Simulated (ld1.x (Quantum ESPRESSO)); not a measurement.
**An ultrasoft potential for Hg, from input to tests**

Aim: build the potential from the settings below, then test how well it stands in for the atom: other configurations, scattering, ghost states and the plane-wave cutoff that it needs.

The numbers are computed with ld1.x (Quantum ESPRESSO) 7.5 (PBE, scalar-relativistic, spin-unpolarised reference atom).

## (1) The design

Typed settings, in words:

| Property | Result |
| --- | --- |
| element | mercury (Hg, Z = 80) |
| type | ultrasoft |
| frozen core | [Kr] 4d10 4f14 |
| valence charge | 20 |
| reference configuration | 5s2 5p6 5d10 6s2 6p0 |
| partial waves | 5s (bound): rcut 1.15, rcutus 1.30 bohr; 6s (bound): rcut 1.15, rcutus 1.30 bohr; 5p (bound): rcut 1.70, rcutus 1.95 bohr; 6p (bound, empty): rcut 1.70, rcutus 1.95 bohr; 5d (bound): rcut 1.20, rcutus 1.50 bohr; 5d channel at 0.05 Ry: rcut 1.20, rcutus 1.50 bohr |
| local potential | all-electron potential smoothed inside 1.20 bohr (lloc = -1) |
| core correction | not asked for |
| augmentation charge | PSQ, inside the norm-conserving radii |

The outer shells as boxes (Hund's rule for the drawing; the calculation is spin-unpolarised):

```
[Kr] core
4d [↑↓][↑↓][↑↓][↑↓][↑↓]
4f [↑↓][↑↓][↑↓][↑↓][↑↓][↑↓][↑↓]
5s [↑↓]
5p [↑↓][↑↓][↑↓]
5d [↑↓][↑↓][↑↓][↑↓][↑↓]
6s [↑↓]
6p [  ][  ][  ]
```

The nodes and maxima of the atom's own shells, from an earlier all-electron run, set the scale for the radii.

All-electron outer shells of the reference configuration (PBE, scalar-relativistic, ld1.x):

```json
{"shell": "4d", "level (eV)": "-348.74", "outermost node (bohr)": "0.20", "outermost maximum (bohr)": "0.40"}
{"shell": "5s", "level (eV)": "-118.18", "outermost node (bohr)": "0.47", "outermost maximum (bohr)": "0.82"}
{"shell": "4f", "level (eV)": "-95.89", "outermost node (bohr)": "–", "outermost maximum (bohr)": "0.37"}
{"shell": "5p", "level (eV)": "-66.52", "outermost node (bohr)": "0.51", "outermost maximum (bohr)": "0.93"}
{"shell": "5d", "level (eV)": "-9.86", "outermost node (bohr)": "0.55", "outermost maximum (bohr)": "1.17"}
{"shell": "6s", "level (eV)": "-6.82", "outermost node (bohr)": "1.08", "outermost maximum (bohr)": "2.21"}
{"shell": "6p", "level (eV)": "-1.05", "outermost node (bohr)": "1.28", "outermost maximum (bohr)": "3.34"}
```

## (2) Generation

Input file Hg.in:

```
 &input
   title='Hg', zed=80., rel=1, dft='PBE', iswitch=3,
   config='[Xe] 4f14 5d10 6s2 6p0',
   nld=3, rlderiv=2.15, eminld=-11.0, emaxld=5.0, deld=0.04
 /
 &inputp
   pseudotype=3, tm=.true., lloc=-1, rcloc=1.20,
   nlcc=.false.,
   which_augfun='PSQ', rmatch_augfun_nc=.true.,
   file_pseudopw='Hg.UPF', file_wfcaegen='ae.wfc', file_wfcncgen='nc.wfc', file_beta='beta', file_chi='chi', file_wfcusgen='us.wfc'
 /
6
5S  1  0   2.00   0.00  1.15  1.30  0.0
6S  2  0   2.00   0.00  1.15  1.30  0.0
5P  2  1   6.00   0.00  1.70  1.95  0.0
6P  3  1   0.00   0.00  1.70  1.95  0.0
5D  3  2  10.00   0.00  1.20  1.50  0.0
5D  3  2   0.00   0.05  1.20  1.50  0.0
 &test
   configts(1)='5s2 5p6 5d10 6s2 6p0'
 /
```

Started as:

```
$ ld1.x < Hg.in > Hg.out
```

The output, Hg.out (without the banner and most projector matrices):

```text
     Program LD1 v.7.5
     --------------------------- All-electron run ----------------------------

     Hg
     scalar relativistic calculation

     atomic number is 80.00
     dft =PBE   lsd =0 sic =0 latt =0  beta=0.20 tr2=1.0E-14
     Exchange-correlation= PBE
                           (   1   4   3   4   0   0   0)
     mesh =1279 r(mesh) =  98.78773 a.u. xmin = -7.00 dx = 0.01250
     1 Ry =  13.60569312 eV, c = 137.03599908

     n l     nl                  e(Ry)          e(Ha)          e(eV)
     1 0     1S 1( 2.00)     -6114.2189     -3057.1094    -83188.1858
     2 0     2S 1( 2.00)     -1083.6157      -541.8078    -14743.3425
     2 1     2P 1( 6.00)      -934.2430      -467.1215    -12711.0234
     3 0     3S 1( 2.00)      -257.1447      -128.5723     -3498.6314
     3 1     3P 1( 6.00)      -213.9981      -106.9990     -2911.5919
     4 0     4S 1( 2.00)       -56.5392       -28.2696      -769.2548
     4 1     4P 1( 6.00)       -42.3970       -21.1985      -576.8407
     3 2     3D 1(10.00)      -168.6586       -84.3293     -2294.7168
     5 0     5S 1( 2.00)        -8.6862        -4.3431      -118.1816
     5 1     5P 1( 6.00)        -4.8888        -2.4444       -66.5152
     4 2     4D 1(10.00)       -25.6322       -12.8161      -348.7442
     4 3     4F 1(14.00)        -7.0476        -3.5238       -95.8877
     5 2     5D 1(10.00)        -0.7247        -0.3624        -9.8601
     6 0     6S 1( 2.00)        -0.5010        -0.2505        -6.8165
     6 1     6P 1( 0.00)        -0.0769        -0.0384        -1.0459

     final scf error:  8.0E-15 reached in  36 iterations

     Etot =  -39245.432733 Ry,  -19622.716367 Ha, -533961.314250 eV

     Ekin =   44069.436886 Ry,   22034.718443 Ha,  599595.234369 eV
     Encl =  -97785.010459 Ry,  -48892.505229 Ha,-1330432.844334 eV
     Eh   =   15210.777881 Ry,    7605.388940 Ha,  206953.176010 eV
     Exc  =    -740.637041 Ry,    -370.318520 Ha,  -10076.880295 eV

     normalization and overlap integrals

     s(1S/1S) =  1.000000  <r> =   0.0166  <r2> =    0.0004  r(max) =   0.0102
     s(2S/2S) =  1.000000  <r> =   0.0699  <r2> =    0.0058  r(max) =   0.0589
     s(2P/2P) =  1.000000  <r> =   0.0633  <r2> =    0.0049  r(max) =   0.0488
     s(3S/3S) =  1.000000  <r> =   0.1806  <r2> =    0.0373  r(max) =   0.1662
     s(3P/3P) =  1.000000  <r> =   0.1821  <r2> =    0.0385  r(max) =   0.1662
     s(4S/4S) =  1.000000  <r> =   0.3992  <r2> =    0.1798  r(max) =   0.3746
     s(4P/4P) =  1.000000  <r> =   0.4254  <r2> =    0.2057  r(max) =   0.3938
     s(3D/3D) =  1.000000  <r> =   0.1650  <r2> =    0.0319  r(max) =   0.1361
     s(5S/5S) =  1.000000  <r> =   0.9014  <r2> =    0.9114  r(max) =   0.8232
     s(5P/5P) =  1.000000  <r> =   1.0396  <r2> =    1.2223  r(max) =   0.9328
     s(4D/4D) =  1.000000  <r> =   0.4489  <r2> =    0.2327  r(max) =   0.4037
     s(4F/4F) =  1.000000  <r> =   0.4825  <r2> =    0.2810  r(max) =   0.3653
     s(5D/5D) =  1.000000  <r> =   1.4992  <r2> =    2.6878  r(max) =   1.1682
     s(6S/6S) =  1.000000  <r> =   2.6974  <r2> =    8.3850  r(max) =   2.2100
     s(6P/6P) =  1.000000  <r> =   4.5917  <r2> =   25.5296  r(max) =   3.3383

     ------------------------ End of All-electron run ------------------------

     --------------------- Generating US pseudopotential ---------------------

      Generating local potential from pseudized AE potential:
      Matching radius rcloc =   1.2000

      Local pseudo, rcloc= 1.213 Estimated cut-off energy=    17.28 Ry
      Wfc-us  5S rcutus= 1.307  Estimated cut-off energy=    31.70 Ry
      Wfc-us  6S rcutus= 1.307  Estimated cut-off energy=    61.40 Ry
      Wfc-us  5P rcutus= 1.950  Estimated cut-off energy=    23.35 Ry
      Wfc-us  6P rcutus= 1.950  Estimated cut-off energy=    43.47 Ry
      Wfc-us  5D rcutus= 1.481  Estimated cut-off energy=    52.14 Ry
      Wfc-us  5D rcutus= 1.481  Estimated cut-off energy=    54.37 Ry

     Q pseudized with Bessel functions
     Expected ecutrho=     269.2269 due to l1=  2   l2=  2

     ------------------- End of pseudopotential generation -------------------

     [... the all-electron block is printed once more ...]


     Computing logarithmic derivative in   2.14201
     Computing logarithmic derivative in   2.14201
     Computing the partial wave expansion
     R is outside the sphere for l=    0 j= 0.00
     R is outside the sphere for l=    0 j= 0.00
     R is outside the sphere for l=    1 j= 0.00
     R is outside the sphere for l=    1 j= 0.00
     R is outside the sphere for l=    2 j= 0.00
     R is outside the sphere for l=    2 j= 0.00

     ---------------------- Testing the pseudopotential ----------------------

     Hg
     scalar relativistic calculation

     atomic number is 80.00   valence charge is 20.00
     dft =PBE   lsd =0 sic =0 latt =0  beta=0.20 tr2=1.0E-14
     mesh =1279 r(mesh) =  98.78773 xmin = -7.00 dx = 0.01250

     n l     nl             e AE (Ry)        e PS (Ry)    De AE-PS (Ry)
     1 0     5S   1( 2.00)       -8.68619       -8.68639        0.00020
     2 1     5P   1( 6.00)       -4.88878       -4.88900        0.00023
     3 2     5D   1(10.00)       -0.72470       -0.72474        0.00004
     2 0     6S   1( 2.00)       -0.50100       -0.50095       -0.00005
     3 1     6P   1( 0.00)       -0.07687       -0.07681       -0.00006

     eps = 3.7E-15  iter = 15

     Etot =  -39245.432733 Ry,  -19622.716367 Ha, -533961.314250 eV
     Etotps =  -310.799636 Ry,    -155.399818 Ha,   -4228.644472 eV

     Ekin =      92.425138 Ry,      46.212569 Ha,    1257.508061 eV
     Encl =    -695.759979 Ry,    -347.879989 Ha,   -9466.296759 eV
     Ehrt =     264.203602 Ry,     132.101801 Ha,    3594.673129 eV
     Ecxc =     -27.458789 Ry,     -13.729394 Ha,    -373.595854 eV
     Epseu=      55.790392 Ry,      27.895196 Ha,     759.066951 eV

     ---------------------- End of pseudopotential test ----------------------
```

Run time: 3.5 s. Hardware: 1 thread of Intel Xeon 6975P-C, shared host. This counts the later configuration tests of the new file too.

Partial waves on a coarse radial grid (AE all-electron, PS pseudo):

| r (bohr) | 6s AE | 6s PS |
| --- | --- | --- |
| 0.098 | -0.0833 | -0.1720 |
| 0.195 | -0.0193 | -0.3239 |
| 0.292 | 0.2006 | -0.4421 |
| 0.390 | 0.1323 | -0.5169 |
| 0.488 | -0.0694 | -0.5425 |
| 0.585 | -0.2380 | -0.5211 |
| 0.682 | -0.3175 | -0.4599 |
| 0.780 | -0.3098 | -0.3671 |
| 0.878 | -0.2384 | -0.2539 |
| 0.975 | -0.1308 | -0.1312 |
| 1.072 | -0.0076 | -0.0054 |
| 1.170 | 0.1180 | 0.1189 |
| 1.268 | 0.2355 | 0.2355 |
| 1.365 | 0.3390 | 0.3390 |
| 1.463 | 0.4286 | 0.4286 |
| 1.560 | 0.5019 | 0.5019 |
| 1.658 | 0.5614 | 0.5614 |
| 1.755 | 0.6069 | 0.6069 |
| 1.852 | 0.6407 | 0.6407 |
| 1.950 | 0.6644 | 0.6644 |
| 2.047 | 0.6789 | 0.6789 |
| 2.145 | 0.6860 | 0.6860 |
| 2.242 | 0.6867 | 0.6867 |
| 2.340 | 0.6820 | 0.6820 |
| 2.438 | 0.6730 | 0.6730 |
| 2.535 | 0.6606 | 0.6606 |

## (3) Testing the new file in other configurations

Input file Hg.test.in:

```
 &input
   title='Hg', zed=80., rel=1, dft='PBE', iswitch=2,
   config='[Xe] 4f14 5d10 6s2 6p0'
 /
 &test
   file_pseudo='Hg.UPF', nconf=8,
   configts(1)='5s2 5p6 5d10 6s2 6p0',
   configts(2)='5s2 5p6 5d10 6s1 6p0',
   configts(3)='5s2 5p6 5d10 6s0 6p0',
   configts(4)='5s2 5p6 5d9 6s0 6p0',
   configts(5)='5s2 5p6 5d8 6s0 6p0',
   configts(6)='5s2 5p6 5d10 6s1 6p1',
   configts(7)='5s2 5p6 5d10 6s1.5 6p0',
   configts(8)='5s2 5p6 5d9 6s2 6p0'
 /
```

Started as:

```
$ ld1.x < Hg.test.in > Hg.test.out
```

Hg.test.out, the pseudopotential blocks, each with the warnings that came before it:

```text
     ---------------------- Testing the pseudopotential ----------------------

     Hg
     scalar relativistic calculation

     atomic number is 80.00   valence charge is 20.00
     dft =PBE   lsd =0 sic =0 latt =0  beta=0.20 tr2=1.0E-14
     mesh =1279 r(mesh) =  98.78773 xmin = -7.00 dx = 0.01250

     n l     nl             e AE (Ry)        e PS (Ry)    De AE-PS (Ry)
     1 0     5S   1( 2.00)       -8.68619       -8.68639        0.00020
     2 1     5P   1( 6.00)       -4.88878       -4.88900        0.00023
     3 2     5D   1(10.00)       -0.72470       -0.72474        0.00004
     2 0     6S   1( 2.00)       -0.50100       -0.50095       -0.00005
     3 1     6P   1( 0.00)       -0.07687       -0.07681       -0.00006

     eps = 4.0E-15  iter = 15

     Etot =  -39245.432733 Ry,  -19622.716367 Ha, -533961.314250 eV
     Etotps =  -310.799636 Ry,    -155.399818 Ha,   -4228.644471 eV

     Ekin =      92.425137 Ry,      46.212568 Ha,    1257.508048 eV
     Encl =    -695.759978 Ry,    -347.879989 Ha,   -9466.296751 eV
     Ehrt =     264.203602 Ry,     132.101801 Ha,    3594.673126 eV
     Ecxc =     -27.458789 Ry,     -13.729394 Ha,    -373.595853 eV
     Epseu=      55.790392 Ry,      27.895196 Ha,     759.066959 eV

     ---------------------- End of pseudopotential test ----------------------

     Warning: n=2, l=1 expected 0 nodes, found 1
     ---------------------- Testing the pseudopotential ----------------------

     Hg
     [...]
     n l     nl             e AE (Ry)        e PS (Ry)    De AE-PS (Ry)
     1 0     5S   1( 2.00)       -9.35320       -9.36896        0.01576  !
     2 1     5P   1( 6.00)       -5.55824       -5.57356        0.01532  !
     3 2     5D   1(10.00)       -1.38485       -1.38855        0.00369
     2 0     6S   1( 1.00)       -1.08135       -1.08095       -0.00040
     3 1     6P   1( 0.00)       -0.54743       -0.54295       -0.00448

     eps = 9.6E-15  iter = 41

     Etot =  -39244.647215 Ry,  -19622.323607 Ha, -533950.626722 eV
     Etotps =  -310.014184 Ry,    -155.007092 Ha,   -4217.957853 eV
     dEtot_ae =       0.785519 Ry
     dEtot_ps =       0.785452 Ry,   Delta E=       0.000067 Ry

     [...]
     ---------------------- End of pseudopotential test ----------------------

     ---------------------- Testing the pseudopotential ----------------------

     Hg
     [...]
     n l     nl             e AE (Ry)        e PS (Ry)    De AE-PS (Ry)
     1 0     5S   1( 2.00)      -10.09865      -10.12172        0.02307  !
     2 1     5P   1( 6.00)       -6.30509       -6.32754        0.02246  !
     3 2     5D   1(10.00)       -2.11540       -2.12119        0.00579  !
     2 0     6S   1( 0.00)       -1.71684       -1.71737        0.00053
     3 1     6P   1( 0.00)       -1.09195       -1.08414       -0.00780  !

     eps = 5.8E-15  iter = 35

     Etot =  -39243.252559 Ry,  -19621.626280 Ha, -533931.651471 eV
     Etotps =  -308.619058 Ry,    -154.309529 Ha,   -4198.976197 eV
     dEtot_ae =       2.180174 Ry
     dEtot_ps =       2.180578 Ry,   Delta E=      -0.000404 Ry

     [...]
     ---------------------- End of pseudopotential test ----------------------
```

5 tests gave no usable energy difference (5s2 5p6 5d9 6s0 6p0; 5s2 5p6 5d8 6s0 6p0; 5s2 5p6 5d10 6s1 6p1; 5s2 5p6 5d10 6s1.5 6p0; others); the test run stopped with "negative rho".

The tests as a table, with energies relative to 5s2 5p6 5d10 6s2 6p0. A star marks tests that logged a warning. The frozen-core shift comes from a second all-electron run, not shown, with the core orbitals held at their reference shape; it is that run's ΔE less the relaxed one.

| valence configuration | charge | ΔE all-electron (eV) | error AE − PS (meV) | frozen-core shift (meV) |
| --- | --- | --- | --- | --- |
| 5s2 5p6 5d10 6s1 6p0 * | +1 | 10.688 | +0.9 | +4.0 |
| 5s2 5p6 5d10 6s0 6p0 | +2 | 29.663 | -5.5 | n/a |

## (4) Logarithmic derivatives

Taken from the files of the generation run. The phase is arctan(r·u′/u) with u = r·R, unwrapped, with energies in Ry. A pole is an energy at which the radial function vanishes at the test radius. The pseudo phase is shifted by a multiple of π to meet the all-electron one at the reference energy. Levels narrower than the energy grid can be missing from the poles. Left out: p, where the overlap operator is not positive , so their phases aren't trusted. The last column is the largest difference on the grid between −1 and +1 Ry.

| channel | radius (bohr) | reference (Ry) | poles AE | poles PS | window around the reference with phases within 0.05 rad (Ry) | largest difference near zero (rad) |
| --- | --- | --- | --- | --- | --- | --- |
| s | 2.14 | -0.50 | -8.65, 3.72 | -8.65, 3.62 | the whole range | 0.001 |
| d | 2.14 | -0.72 | 0.04 | 0.04 | the whole range | 0.000 |

Phases (rad) along the scan:

| E (Ry) | s AE | s PS | d AE | d PS |
| --- | --- | --- | --- | --- |
| -11.00 | 1.415 | 1.415 | 1.429 | 1.429 |
| -10.52 | 1.409 | 1.409 | 1.425 | 1.425 |
| -10.04 | 1.402 | 1.402 | 1.422 | 1.422 |
| -9.56 | 1.392 | 1.392 | 1.418 | 1.418 |
| -9.08 | 1.367 | 1.367 | 1.414 | 1.414 |
| -8.60 | -1.641 | -1.641 | 1.409 | 1.409 |
| -8.12 | -1.730 | -1.730 | 1.404 | 1.404 |
| -7.64 | -1.746 | -1.746 | 1.399 | 1.399 |
| -7.16 | -1.758 | -1.758 | 1.392 | 1.392 |
| -6.68 | -1.768 | -1.768 | 1.385 | 1.385 |
| -6.20 | -1.779 | -1.780 | 1.378 | 1.378 |
| -5.72 | -1.792 | -1.792 | 1.369 | 1.369 |
| -5.24 | -1.806 | -1.806 | 1.358 | 1.358 |
| -4.76 | -1.823 | -1.823 | 1.346 | 1.346 |
| -4.28 | -1.843 | -1.843 | 1.331 | 1.330 |
| -3.80 | -1.867 | -1.867 | 1.311 | 1.311 |
| -3.32 | -1.899 | -1.899 | 1.286 | 1.286 |
| -2.84 | -1.942 | -1.942 | 1.249 | 1.249 |
| -2.36 | -2.001 | -2.001 | 1.191 | 1.191 |
| -1.88 | -2.092 | -2.092 | 1.079 | 1.079 |
| -1.40 | -2.243 | -2.243 | 0.758 | 0.758 |
| -0.92 | -2.528 | -2.528 | -0.579 | -0.580 |
| -0.44 | -3.077 | -3.077 | -1.371 | -1.371 |
| 0.04 | -3.749 | -3.750 | -1.570 | -1.570 |
| 0.52 | -4.162 | -4.163 | -1.664 | -1.664 |
| 1.00 | -4.372 | -4.374 | -1.728 | -1.728 |
| 1.48 | -4.492 | -4.493 | -1.784 | -1.785 |
| 1.96 | -4.568 | -4.569 | -1.843 | -1.844 |
| 2.44 | -4.621 | -4.623 | -1.915 | -1.916 |
| 2.92 | -4.661 | -4.665 | -2.015 | -2.017 |
| 3.40 | -4.694 | -4.698 | -2.172 | -2.177 |
| 3.88 | -4.721 | -4.728 | -2.458 | -2.470 |
| 4.36 | -4.746 | -4.755 | -2.995 | -3.021 |
| 4.84 | -4.769 | -4.783 | -3.657 | -3.684 |

## (5) Cutoff and ghost test in a Bessel basis

A separate test, outside the generator: the pseudo-atom's Hamiltonian at the reference potential is diagonalised in spherical Bessel functions j_l(qr) that vanish at 20 bohr, with q² up to the cutoff.

No cutoffs are read. The overlap operator is not positive in p (lowest eigenvalue -0.317), so the test is not defined there. The ghost test is not conclusive.

## (6) Summary of results

```
                                                quantity                                                  value
                                                 cutoffs                                         not determined
                                            bound ghosts                                         not determined
                            largest test error (AE − PS)  -5.5 meV, for 5s2 5p6 5d10 6s0 6p0 (5 tests unsolved)
largest phase difference near zero energy, channels read                                              0.001 rad
         lowest eigenvalue of the overlap (Bessel basis)                                             -0.317 (p)
               density cutoff estimated by the generator                                                 269 Ry
```

In words: The overlap operator is not positive definite in p, so a plane-wave run would break down once the basis is large enough. By total energies transferability is good where solved: the largest error is 5.5 meV on 29.7 eV, for 5s2 5p6 5d10 6s0 6p0. The test run broke off, so later configurations gave nothing; the verdict rests on few tests. No cutoffs are read. Ghosts could not be judged. Near zero energy the phases of the channels with partial waves that could be evaluated agree within 0.001 rad. 
